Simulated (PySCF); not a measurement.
# CH6BN3O: NMR shifts, electronic excitations and K edges in gas and solvents

Aim: compute the NMR shifts, electronic excitations and K edges of CH6BN3O (`NB(N)NC=O`), and see what a dielectric continuum does where one was used.

The runs use PySCF 2.14.0, with density-fitted response routines of our own; the level of theory stands in each step. All values are computed, except where a source is named. Atoms count from 0, in the outputs and in this text.

## (1) Starting geometry

12 atoms, charge 0, multiplicity 1; geometry from: GFN2-xTB. The atoms were then displaced at random by about 0.01 Å, so the start is not that level's minimum.

Bonds of the start (Å): N0–B1 1.40, B1–N2 1.39, B1–N3 1.50, N3–C4 1.31, C4–O5 1.22, N0–H6 1.02, N0–H7 0.98, N2–H8 1.03, N2–H9 0.99, N3–H10 1.02, C4–H11 1.11.

## (2) Optimising the geometry at PBE0-D3(BJ)/def2-SVP

The job: settings as JSON, then the geometry in Å.

```
{"job": {"xc": "PBE0", "basis": "def2-SVP", "d3": "d3bj", "grid": 1, "shake": 0.01, "kind": "geom"}, "charge": 0, "multiplicity": 1}
N     -1.742230    -0.717110     0.094740
B     -0.560210     0.027010     0.085800
N     -0.488320     1.378670     0.411970
N      0.701530    -0.693340    -0.290970
C      1.914360    -0.205180    -0.353430
O      2.246750     0.942490    -0.101300
H     -2.632660    -0.277850     0.333340
H     -1.820680    -1.655710    -0.158800
H      0.423970     1.848360     0.422510
H     -1.242760     1.956170     0.704970
H      0.567210    -1.673860    -0.516290
H      2.672740    -0.957900    -0.641550
```

The run is started by

```sh
OMP_NUM_THREADS=1 python probes_run.py task.json out
```

The driver reads the jobs from task.json and runs them one after another.

Standard output:

```text
step   0  E = -305.61734677  max force = 0.061758
step   1  E = -305.62125502  max force = 0.012734
step   2  E = -305.62170052  max force = 0.004506
step   3  E = -305.62101512  max force = 0.011889
step   4  E = -305.62236514  max force = 0.003853
step   5  E = -305.62223599  max force = 0.007148
step   6  E = -305.62251964  max force = 0.000950
step   7  E = -305.62256743  max force = 0.001177
step   8  E = -305.62260849  max force = 0.001084
step   9  E = -305.62262389  max force = 0.000498
step  10  E = -305.62263154  max force = 0.000349
optimisation converged
```

Run time: 24 s. Hardware: 1 thread of AMD EPYC 9R45, shared host; peak memory 0.48 GiB.

Along the way: (the energy doesn't fall at every step)

| step | energy from step 0 (eV) | largest force component (eV/Å) |
| --- | --- | --- |
| 0 | 0.0000 | 3.1757 |
| 1 | -0.1063 | 0.6548 |
| 2 | -0.1185 | 0.2317 |
| 3 | -0.0998 | 0.6114 |
| 4 | -0.1366 | 0.1981 |
| 5 | -0.1330 | 0.3676 |
| 6 | -0.1408 | 0.0489 |
| 7 | -0.1421 | 0.0605 |
| 8 | -0.1432 | 0.0557 |
| 9 | -0.1436 | 0.0256 |
| 10 | -0.1438 | 0.0179 |

Distances of close pairs at the start and the end, largest changes first:

| bond | before (Å) | after (Å) | change (Å) |
| --- | --- | --- | --- |
| N3–C4 | 1.309 | 1.359 | +0.050 |
| N0–H7 | 0.975 | 1.009 | +0.033 |
| B1–N3 | 1.501 | 1.477 | -0.024 |
| N0–B1 | 1.397 | 1.420 | +0.024 |
| N2–H9 | 0.994 | 1.008 | +0.014 |
| N2–H8 | 1.026 | 1.013 | -0.013 |
| B1–N2 | 1.392 | 1.405 | +0.012 |
| N0–H6 | 1.021 | 1.009 | -0.012 |

The next job starts from the end point, and lists it.

| at the end point | value |
| --- | --- |
| rotational constants (GHz, main isotopes) | 7.469, 2.521, 1.885 |
| dipole moment (D) | 3.88 |

## (3) Shielding tensors: PBE0/pcSseg-1 in chloroform

The job: settings as JSON, then the geometry in Å.

```
{"job": {"kind": "nmr", "xc": "PBE0", "basis": "pcSseg-1", "solvent": "chloroform", "pop": true}, "charge": 0, "multiplicity": 1}
N     -1.734241    -0.756908     0.272763
B     -0.544154     0.010017     0.159681
N     -0.434243     1.356968     0.543052
N      0.642946    -0.664209    -0.403930
C      1.874008    -0.123417    -0.599400
O      2.206793     1.011445    -0.332367
H     -2.584707    -0.383821     0.666858
H     -1.793296    -1.739910     0.054279
H      0.449868     1.835129     0.413590
H     -1.191327     1.899836     0.927993
H      0.565619    -1.629622    -0.698932
H      2.598755    -0.845866    -1.050172
```

Method: GIAO PBE0/pcSseg-1 NMR shielding, non-relativistic, IEF-PCM chloroform.

Standard output:

```text
coarse grid: 10168 points
cycle   1  E = -305.6364809771  dE =  8.840e-01  |g| = 8.822e-01  |ddm| = 2.943e+00
cycle   2  E = -305.3305761825  dE =  3.059e-01  |g| = 1.542e+00  |ddm| = 1.633e+00
cycle   3  E = -305.7778757393  dE = -4.473e-01  |g| = 2.320e-01  |ddm| = 1.199e+00
cycle   4  E = -305.7883387581  dE = -1.046e-02  |g| = 5.761e-02  |ddm| = 1.770e-01
cycle   5  E = -305.7889381235  dE = -5.994e-04  |g| = 1.532e-02  |ddm| = 3.818e-02
cycle   6  E = -305.7889882303  dE = -5.011e-05  |g| = 3.804e-03  |ddm| = 1.099e-02
cycle   7  E = -305.7889907945  dE = -2.564e-06  |g| = 1.315e-03  |ddm| = 2.595e-03
final grid: 98832 points
cycle   8  E = -305.8222213482  dE = -1.340e-05  |g| = 1.337e-02  |ddm| = 1.978e-02
cycle   9  E = -305.8221569383  dE =  6.441e-05  |g| = 2.297e-02  |ddm| = 2.079e-02
cycle  10  E = -305.8222541969  dE = -9.726e-05  |g| = 2.582e-03  |ddm| = 1.435e-02
cycle  11  E = -305.8222554405  dE = -1.244e-06  |g| = 1.613e-04  |ddm| = 1.530e-03
cycle  12  E = -305.8222554447  dE = -4.223e-09  |g| = 1.107e-04  |ddm| = 2.004e-04
cycle  13  E = -305.8222554474  dE = -2.689e-09  |g| = 1.963e-05  |ddm| = 8.323e-05
cycle  14  E = -305.8222554474  dE = -6.548e-11  |g| = 9.020e-06  |ddm| = 1.535e-05
converged SCF energy = -305.8222554474

GIAO shielding tensors (ppm)
atom      isotropic    diamagn.    paramagn.     s11        s22        s33       span
  0 N      218.170     318.089     -99.918    186.976    208.170    259.365     72.389
  1 B       79.951     195.218    -115.267     47.083     88.337    104.433     57.350
  2 N      210.849     319.871    -109.022    169.897    215.513    247.136     77.239
  3 N      113.230     327.768    -214.538    -21.008    168.449    192.248    213.257
  4 C       14.978     243.475    -228.497    -76.206     29.731     91.408    167.614
  5 O      -80.336     402.589    -482.925   -375.529   -190.006    324.528    700.057
  6 H       29.505      30.650      -1.146     22.929     26.662     38.923     15.994
  7 H       29.528      31.393      -1.865     23.179     26.647     38.757     15.578
  8 H       26.366      32.706      -6.340     16.866     25.611     36.622     19.756
  9 H       29.130      31.226      -2.096     22.989     26.209     38.193     15.203
 10 H       26.185      33.424      -7.239     22.709     27.515     28.331      5.622
 11 H       23.009      25.611      -2.602     18.755     23.408     26.864      8.109
```

Run time: 5.7 s. Hardware: 1 thread of AMD EPYC 9R45, shared host; peak memory 0.74 GiB.

The references, computed at this level on geometries of the same kind, shield at (ppm): 1H TMS 31.25, 13C TMS 185.2, 15N NH3 267.8, 17O H2O 341.0, 11B BF3·OEt2 101.2. Their shielding less the atom's gives the shift. The references are single molecules in the same continuum, so shifts against H2O, NH3, PH3, H3PO4 or CFCl3 are not on the usual liquid scales and can be off by tens of ppm. Atoms listed in one row are averaged.

| atoms | environment | σ (ppm) | δ (ppm) |
| --- | --- | --- | --- |
| C4 | amide carbonyl carbon | 15.0 | 170.2 |
| H11 | hydrogen on an amide carbonyl carbon | 23.01 | 8.24 |
| H10 | hydrogen on an amide-type nitrogen | 26.18 | 5.06 |
| H6, H7, H8, H9 | hydrogen on a nitrogen bonded to B | 28.63 | 2.61 |
| N3 | amide-type nitrogen | 113.2 | 154.6 |
| N0, N2 | nitrogen bonded to B, 2 H | 214.5 | 53.3 |
| B1 | boron bonded to 3 N | 80.0 | 21.2 |
| O5 | amide-type carbonyl oxygen | -80.3 | 421.3 |

The run also stored atomic charges by several schemes (e):

| atoms | Mulliken | IAO | Hirshfeld | ESP fit |
| --- | --- | --- | --- | --- |
| N0, N2 | -0.51 | -0.61 | -0.28 | -1.25 |
| B1 | 0.50 | 0.34 | 0.19 | 1.04 |
| N3 | -0.50 | -0.42 | -0.16 | -0.81 |
| C4 | 0.38 | 0.32 | 0.14 | 0.62 |
| O5 | -0.49 | -0.52 | -0.30 | -0.62 |

Mayer bond orders: N0–B1 1.22, B1–N2 1.28, B1–N3 0.92, N3–C4 1.23, C4–O5 1.85.

## (4) NMR shieldings: PBE0/pcSseg-1 in cyclohexane

Same as in step 3 but for these lines:

```diff
@@ -1,2 +1,2 @@
-{"job": {"kind": "nmr", "xc": "PBE0", "basis": "pcSseg-1", "solvent": "chloroform", "pop": true}, "charge": 0, "multiplicity": 1}
+{"job": {"kind": "nmr", "xc": "PBE0", "basis": "pcSseg-1", "solvent": "cyclohexane", "pop": false}, "charge": 0, "multiplicity": 1}
 N     -1.734241    -0.756908     0.272763
```

Level: GIAO PBE0/pcSseg-1 NMR shielding, non-relativistic, IEF-PCM cyclohexane.

Standard output:

```text
coarse grid: 10168 points
cycle   1  E = -305.6252461424  dE =  8.952e-01  |g| = 8.925e-01  |ddm| = 2.943e+00
cycle   2  E = -305.2642163867  dE =  3.610e-01  |g| = 1.629e+00  |ddm| = 1.797e+00
cycle   3  E = -305.7701605128  dE = -5.059e-01  |g| = 2.528e-01  |ddm| = 1.358e+00
cycle   4  E = -305.7826654259  dE = -1.250e-02  |g| = 6.422e-02  |ddm| = 1.973e-01
cycle   5  E = -305.7834140787  dE = -7.487e-04  |g| = 1.669e-02  |ddm| = 4.228e-02
cycle   6  E = -305.7834725329  dE = -5.845e-05  |g| = 4.426e-03  |ddm| = 1.195e-02
cycle   7  E = -305.7834761008  dE = -3.568e-06  |g| = 1.459e-03  |ddm| = 3.099e-03
final grid: 98832 points
cycle   8  E = -305.8167477531  dE = -1.194e-05  |g| = 1.370e-02  |ddm| = 1.991e-02
cycle   9  E = -305.8166747747  dE =  7.298e-05  |g| = 2.408e-02  |ddm| = 2.180e-02
cycle  10  E = -305.8167819861  dE = -1.072e-04  |g| = 2.812e-03  |ddm| = 1.539e-02
cycle  11  E = -305.8167834774  dE = -1.491e-06  |g| = 1.645e-04  |ddm| = 1.689e-03
cycle  12  E = -305.8167834818  dE = -4.413e-09  |g| = 1.126e-04  |ddm| = 2.112e-04
cycle  13  E = -305.8167834846  dE = -2.762e-09  |g| = 2.100e-05  |ddm| = 8.640e-05
cycle  14  E = -305.8167834847  dE = -7.572e-11  |g| = 9.615e-06  |ddm| = 1.744e-05
converged SCF energy = -305.8167834847

GIAO shielding tensors (ppm)
atom      isotropic    diamagn.    paramagn.     s11        s22        s33       span
  0 N      218.507     317.847     -99.340    188.844    206.715    259.963     71.119
  1 B       80.028     195.118    -115.089     47.324     88.261    104.501     57.177
  2 N      209.825     319.615    -109.790    167.968    215.192    246.315     78.347
  3 N      114.497     327.717    -213.220    -16.679    165.783    194.386    211.065
  4 C       16.527     243.494    -226.966    -77.300     36.130     90.752    168.052
  5 O      -93.489     401.968    -495.456   -395.327   -205.658    320.520    715.847
  6 H       29.699      30.790      -1.091     23.112     26.938     39.047     15.935
  7 H       29.775      31.569      -1.793     23.447     26.994     38.885     15.437
  8 H       26.256      32.582      -6.327     16.752     25.514     36.503     19.751
  9 H       29.302      31.344      -2.042     23.222     26.477     38.208     14.986
 10 H       26.582      33.753      -7.171     23.165     27.982     28.600      5.434
 11 H       23.040      25.693      -2.653     18.808     23.366     26.945      8.138
```

Wall time 4.8 s (1 thread of AMD EPYC 9R45, shared host); peak memory 0.74 GiB.

In short: δ C4 168.3, N3 152.4, N0 52.7, B1 21.0, H11 8.22, H10 4.67 ppm (means over like atoms).

## (5) Ultraviolet spectrum: B3LYP/def2-SVPD

Same as in step 4 but for these lines:

```diff
@@ -1,2 +1,2 @@
-{"job": {"kind": "nmr", "xc": "PBE0", "basis": "pcSseg-1", "solvent": "cyclohexane", "pop": false}, "charge": 0, "multiplicity": 1}
+{"job": {"kind": "uv", "xc": "B3LYP", "basis": "def2-SVPD", "dynamic": true, "nstates": 6, "ntriplets": 0}, "charge": 0, "multiplicity": 1}
 N     -1.734241    -0.756908     0.272763
```

With the program's defaults for keys left out, this is: TDDFT B3LYP/def2-SVPD, vertical, gas phase, core orbitals frozen in the response.

Standard output:

```text
coarse grid: 10168 points
cycle   1  E = -305.7713647193  dE =  8.495e-01  |g| = 9.485e-01  |ddm| = 5.341e+00
cycle   2  E = -305.0387455334  dE =  7.326e-01  |g| = 2.084e+00  |ddm| = 7.684e+00
cycle   3  E = -305.9340853864  dE = -8.953e-01  |g| = 3.432e-01  |ddm| = 6.953e+00
cycle   4  E = -305.9576864475  dE = -2.360e-02  |g| = 1.094e-01  |ddm| = 3.945e-01
cycle   5  E = -305.9601033439  dE = -2.417e-03  |g| = 1.996e-02  |ddm| = 1.304e-01
cycle   6  E = -305.9601787296  dE = -7.539e-05  |g| = 8.336e-03  |ddm| = 3.158e-02
cycle   7  E = -305.9601932883  dE = -1.456e-05  |g| = 1.747e-03  |ddm| = 1.101e-02
cycle   8  E = -305.9601939232  dE = -6.349e-07  |g| = 5.392e-04  |ddm| = 3.823e-03
final grid: 98832 points
cycle   9  E = -306.0028980293  dE = -3.257e-05  |g| = 7.774e-03  |ddm| = 1.207e-01
cycle  10  E = -306.0028761804  dE =  2.185e-05  |g| = 1.295e-02  |ddm| = 1.912e-02
cycle  11  E = -306.0029097652  dE = -3.358e-05  |g| = 2.370e-03  |ddm| = 1.167e-02
cycle  12  E = -306.0029109025  dE = -1.137e-06  |g| = 1.837e-04  |ddm| = 2.949e-03
cycle  13  E = -306.0029109074  dE = -4.915e-09  |g| = 1.210e-04  |ddm| = 3.995e-04
cycle  14  E = -306.0029109109  dE = -3.482e-09  |g| = 1.749e-05  |ddm| = 1.606e-04
cycle  15  E = -306.0029109110  dE = -7.049e-11  |g| = 5.939e-06  |ddm| = 4.006e-05
converged SCF energy = -306.0029109110

Static polarisability (au): isotropic 56.385, principal 39.283 60.374 69.498

Singlet excitations
state   eV       nm        f      main configurations
  1   5.4297    228.3   0.00125   H-1->L+1 0.99
  2   5.6700    218.7   0.00160   H->L 0.97
  3   6.0001    206.6   0.02280   H->L+1 0.98
  4   6.3107    196.5   0.00462   H-2->L 0.94
  5   6.3505    195.2   0.00977   H-1->L 0.82, H-2->L+1 0.13
  6   6.6490    186.5   0.00132   H->L+2 0.92
```

It took 11 s on 1 thread of AMD EPYC 9R45, shared host; peak memory 0.77 GiB.

The orbitals next to the gap, with their largest atomic shares:

| orbital | eV | atoms |
| --- | --- | --- |
| HOMO−3 | -9.17 | N0 24 %, B1 18 %, O5 17 % |
| HOMO−2 | -7.48 | N3 36 %, O5 21 %, N0 14 % |
| HOMO−1 | -7.34 | O5 66 %, C4 13 %, H11 8 % |
| HOMO | -6.87 | N2 44 %, N0 33 %, B1 9 % |
| LUMO | -0.24 | B1 43 %, H7 12 %, H10 12 % |
| LUMO+1 | -0.12 | C4 38 %, O5 26 %, N3 15 % |
| LUMO+2 | 0.65 | H10 19 %, H11 16 %, C4 16 % |

With each of the 6 states as a Gaussian band of 0.4 eV half-width at 1/e, the curve within the window shown has maxima at 203 nm (ε 1,300) L/(mol cm). Beyond the last state computed it falls off for lack of states. The curve at chosen wavelengths:

nm, ε (L/mol/cm) and a bar:
```
      178         91 ##
      181        181 ####
      184        318 #######
      187        500 ###########
      190        711 ################
      194        992 #######################
      197       1165 ###########################
      200       1275 #############################
      203       1308 ##############################
      206       1259 #############################
      209       1141 ##########################
      212        977 ######################
      215        794 ##################
      219        563 #############
      222        418 #########
      225        304 #######
      228        218 #####
      231        156 ###
      234        111 ##
      237         78 ##
      240         55 #
      244         34 #
      247         23 
      250         16 
      253         10 
      256          7
```

Leading natural transition orbitals of singlet state 3: the hole lies on N2 47 %; N0 27 %; H8, H9 about 6 % each; the particle on C4 39 %; O5 24 %; H11 14 %.

Leading natural transition orbitals of singlet state 1: the hole lies on O5 72 %; H11 12 %; N3 6 %; the particle on C4 41 %; O5 25 %; H11 12 %.

Ground-state properties from the same run:

| property | computed |
| --- | --- |
| dipole moment (D) | 3.90 |
| polarisability (Å³) | 8.36 |
| HOMO–LUMO gap (eV) | 6.63 |
| −ε(HOMO) (eV) | 6.87 |
| C6 with itself (au) | 1343 |

Orbitals, density, ELF and potential are computed afterwards from the orbital file.

Frontier orbitals at B3LYP/def2-SVPD, with the share of their density that lies nearest to each atom:

| orbital | energy (eV) | lies on |
| --- | --- | --- |
| HOMO | -6.87 | N2 43 %; N0 32 % |
| LUMO | -0.24 | H7, H10 about 23 % each; H6 17 %; H9 10 % |

ELF in a plane through or near 12 of the atoms.

Ten even steps from ' ' (0.00) to '@' (1.00):
```
                                                        
                                                        
                                                        
                                ..--::                  
                      ..****--..**%%%%**                
          ::--==++==..::@@@@%%**@@@@@@%%..              
        ::++##%%%%%%++..@@@@##--%%@@@@**                
        ==##%%%%--%%%%  --##++==++++--                  
        ::++####++##++    --##%%**..    ::==::          
            ..++++====::--==..++..==--++%%@@%%--        
          ::++**++::**##**@@--++++%%**%%@@@@@@++        
        **@@@@@@##==%%====%%##::%%==++**@@@@%%--        
      ..@@@@@@@@%%..--%%%%**--  ==######==::..          
        **@@@@@@--  ==@@@@%%--  ==@@@@@@==              
        ..++##==    ==@@@@%%--  ==@@@@@@**              
                      **##--      ++##**..              
                                                        
                                                        
                                                        
                                                        
```
The map spans 10.7 Å across and 9.2 Å up, centred on the molecule. Atoms in the plane (x, y in Å): N0 (1.8, -0.7), B1 (0.6, 0.0), N2 (0.5, 1.4), N3 (-0.7, -0.7), C4 (-2.0, -0.2), O5 (-2.2, 1.0), H6 (2.7, -0.3), H7 (1.8, -1.7), H8 (-0.4, 1.9), H9 (1.4, 2.0), H10 (-0.7, -1.7), H11 (-2.8, -1.0).

log10 of the density (e/Å³) in the same plane.

Ten even steps from ' ' (-4.0) to '@' (1.7):
```
                                                        
                                                        
                      ....::::::::::::..                
            ........::::--------------::..              
        ..::::--------====++++++++++==--::..            
      ..::====++++++==++**##########**==--..            
    ..::--==++**##**++++**####@@####**==--....          
    ..::==++**%%%%##**++**####@@##**++==--::....        
    ..::==++**##%%##**++++**####**++++======--::..      
    ..::--++++######**********@@**********++==--..      
    ..::--++**##@@@@##########%%##########**++--::      
    ..::==++**########%%@@####**##%%@@####**++--::      
    ..::==++**********####****++**######**++==--..      
    ..::--==++++++++++####**++==++####**++==--::        
      ..::----==--====****++====++****++==--::..        
        ....::::::::--====----::--======--::..          
              ......::::::::::..::::::::....            
                      ......      ......                
                                                        
                                                        
```
The map spans 10.7 Å across and 9.2 Å up, centred on the molecule. Atoms in the plane (x, y in Å): N0 (1.8, -0.7), B1 (0.6, 0.0), N2 (0.5, 1.4), N3 (-0.7, -0.7), C4 (-2.0, -0.2), O5 (-2.2, 1.0), H6 (2.7, -0.3), H7 (1.8, -1.7), H8 (-0.4, 1.9), H9 (1.4, 2.0), H10 (-0.7, -1.7), H11 (-2.8, -1.0).

On the surface of density 0.002 e/bohr³ the electrostatic potential runs from -1.88 V near O5 to 2.10 V near H10.

## (6) Ultraviolet spectrum: B3LYP/def2-SVPD in chloroform

Same as in step 5 but for these lines:

```diff
@@ -1,2 +1,2 @@
-{"job": {"kind": "uv", "xc": "B3LYP", "basis": "def2-SVPD", "dynamic": true, "nstates": 6, "ntriplets": 0}, "charge": 0, "multiplicity": 1}
+{"job": {"kind": "uv", "xc": "B3LYP", "basis": "def2-SVPD", "solvent": "chloroform", "nstates": 6, "ntriplets": 0}, "charge": 0, "multiplicity": 1}
 N     -1.734241    -0.756908     0.272763
```

Level: TDDFT B3LYP/def2-SVPD, vertical, IEF-PCM chloroform (non-equilibrium linear response), core orbitals frozen in the response.

Standard output:

```text
coarse grid: 10168 points
cycle   1  E = -305.7973680904  dE =  8.238e-01  |g| = 9.241e-01  |ddm| = 5.355e+00
cycle   2  E = -305.3193788831  dE =  4.780e-01  |g| = 1.786e+00  |ddm| = 4.636e+00
cycle   3  E = -305.9556021590  dE = -6.362e-01  |g| = 2.750e-01  |ddm| = 3.716e+00
cycle   4  E = -305.9706732321  dE = -1.507e-02  |g| = 7.387e-02  |ddm| = 3.013e-01
cycle   5  E = -305.9717641843  dE = -1.091e-03  |g| = 1.589e-02  |ddm| = 8.981e-02
cycle   6  E = -305.9718190114  dE = -5.483e-05  |g| = 4.770e-03  |ddm| = 2.245e-02
cycle   7  E = -305.9718234228  dE = -4.411e-06  |g| = 1.431e-03  |ddm| = 6.342e-03
final grid: 98832 points
cycle   8  E = -306.0144371406  dE = -3.192e-05  |g| = 8.384e-03  |ddm| = 1.231e-01
cycle   9  E = -306.0144132355  dE =  2.391e-05  |g| = 1.376e-02  |ddm| = 2.163e-02
cycle  10  E = -306.0144509665  dE = -3.773e-05  |g| = 2.068e-03  |ddm| = 1.278e-02
cycle  11  E = -306.0144518082  dE = -8.417e-07  |g| = 1.777e-04  |ddm| = 2.400e-03
cycle  12  E = -306.0144518130  dE = -4.833e-09  |g| = 1.066e-04  |ddm| = 3.861e-04
cycle  13  E = -306.0144518158  dE = -2.760e-09  |g| = 1.535e-05  |ddm| = 1.537e-04
cycle  14  E = -306.0144518158  dE = -4.820e-11  |g| = 5.549e-06  |ddm| = 2.803e-05
converged SCF energy = -306.0144518158

Static polarisability (au): isotropic 68.372, principal 48.228 72.122 84.767

Singlet excitations
state   eV       nm        f      main configurations
  1   5.5373    223.9   0.00145   H-2->L 0.89, H-1->L 0.10
  2   5.8320    212.6   0.00158   H->L+1 0.97
  3   5.8702    211.2   0.03531   H->L 0.98
  4   6.5628    188.9   0.01440   H-1->L+1 0.89
  5   6.5755    188.6   0.16526   H-1->L 0.59, H-2->L+1 0.28
  6   6.8710    180.4   0.22056   H-2->L+1 0.61, H-1->L 0.27
```

It took 7.4 s on 1 thread of AMD EPYC 9R45, shared host; peak memory 0.79 GiB.

In short: HOMO -6.78 eV, LUMO -0.15 eV; lowest singlet 5.54 eV.

(Continued in part 2 of 2.)
